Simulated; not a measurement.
# YSi2Rh2: the cost of one run

Method: DFT PBE, scalar-relativistic, plane waves, PAW.

The COD entry's cell or inner coordinates are ideal or old and differ from later refinements, so a difference from it is no clean test against experiment.

2 further runs of the same task are left out: 1 that didn't finish, 1 set aside as unsound or not needed.

## (1) The system as given

It takes space group I4/mmm (No. 139, tetragonal). The conventional cell has a = 4.058 Å, b = 4.058 Å, c = 10.005 Å, α = 90.00°, β = 90.00°, γ = 90.00°. Y (site symmetry 4/mmm) has 8 Si at 3.12 Å and 8 Rh at 3.22 Å as nearest neighbours. Around Si (site symmetry 4mm) lie 4 Rh at 2.40 Å and 1 Si at 2.44 Å and 4 Y at 3.12 Å. Rh (site symmetry -4m2) is surrounded by 4 Si at 2.40 Å.

As a file:

```cif
data_structure
_symmetry_space_group_name_H-M 'I4/mmm'
_symmetry_Int_Tables_number 139
_cell_length_a 4.0575
_cell_length_b 4.0575
_cell_length_c 10.0049
_cell_angle_alpha 90.000
_cell_angle_beta 90.000
_cell_angle_gamma 90.000
_cell_volume 164.71
loop_
_atom_site_label
_atom_site_type_symbol
_atom_site_symmetry_multiplicity
_atom_site_Wyckoff_symbol
_atom_site_fract_x
_atom_site_fract_y
_atom_site_fract_z
_atom_site_occupancy
Y1 Y 2 a 0.00000 0.00000 0.00000 1
Si1 Si 4 e 0.00000 0.00000 0.37817 1
Rh1 Rh 4 d 0.00000 0.50000 0.25000 1
```

It is the result of an earlier relaxation at this level (volume 16.47 Å³/atom; gap on the mesh: none (metal)).

## (2) The same geometry with r2SCAN

input.yaml reads:

```yaml
crystal:
  lattice:
    - [-2.0287538589, 2.0287538589, 5.0024264252]
    - [2.0287538589, -2.0287538589, 5.0024264252]
    - [2.0287538589, 2.0287538589, -5.0024264252]
  atoms:
    - { symbol: "Y", position: [0.0, 0.0, 0.0] }
    - { symbol: Si, position: [0.3781668103, 0.3781668103, 0.0] }
    - { symbol: Si, position: [0.6218331897, 0.6218331897, 0.0] }
    - { symbol: Rh, position: [0.75, 0.25, 0.5] }
    - { symbol: Rh, position: [0.25, 0.75, 0.5] }
basis:
  ecutwfc: 500
kpoints:
  mp_grid: { grid: [12, 12, 12] }
  band_path:
    path:
      - [[0.0, 0.0, 0.0], [0.0, 0.0, 0.5], [0.25, 0.25, 0.25], [0.0, 0.5, 0.0], [0.0, 0.0, 0.0], [0.5, 0.5, -0.5], [0.2911185, 0.7088815, -0.2911185]]
      - [[-0.2911185, 0.2911185, 0.2911185], [0.0, 0.0, 0.0]]
      - [[0.0, 0.0, 0.5], [-0.08223701, 0.08223701, 0.5]]
      - [[0.5, 0.5, -0.08223701], [0.5, 0.5, -0.5]]
    npoints: 14
hamiltonian:
  xc: r2scan
scf:
  occupations: { method: gaussian, width: 0.1 }
  n_extra_bands: 12
output:
  forces: true
  stress: true
  eigenvalues: true
  populations: true
  dos: { projected: true, de: 0.02, nscf_kmesh: { grid: [18, 18, 18] } }
  bader: true
  write_density: true
  write_potential: true
  elf: true
  volumetric_format: npy
```

Command:

```console
dft run input.yaml --threads 1 --pin off --max-ram 2560MiB --backend cpu --events-out ev --progress --plain --runs-dir out
```

**Question.** How long does this run take on 1 thread of Arm Neoverse V1, shared host, and how much memory does it need?

About 4.1 min, with a peak of 1.5 GiB.
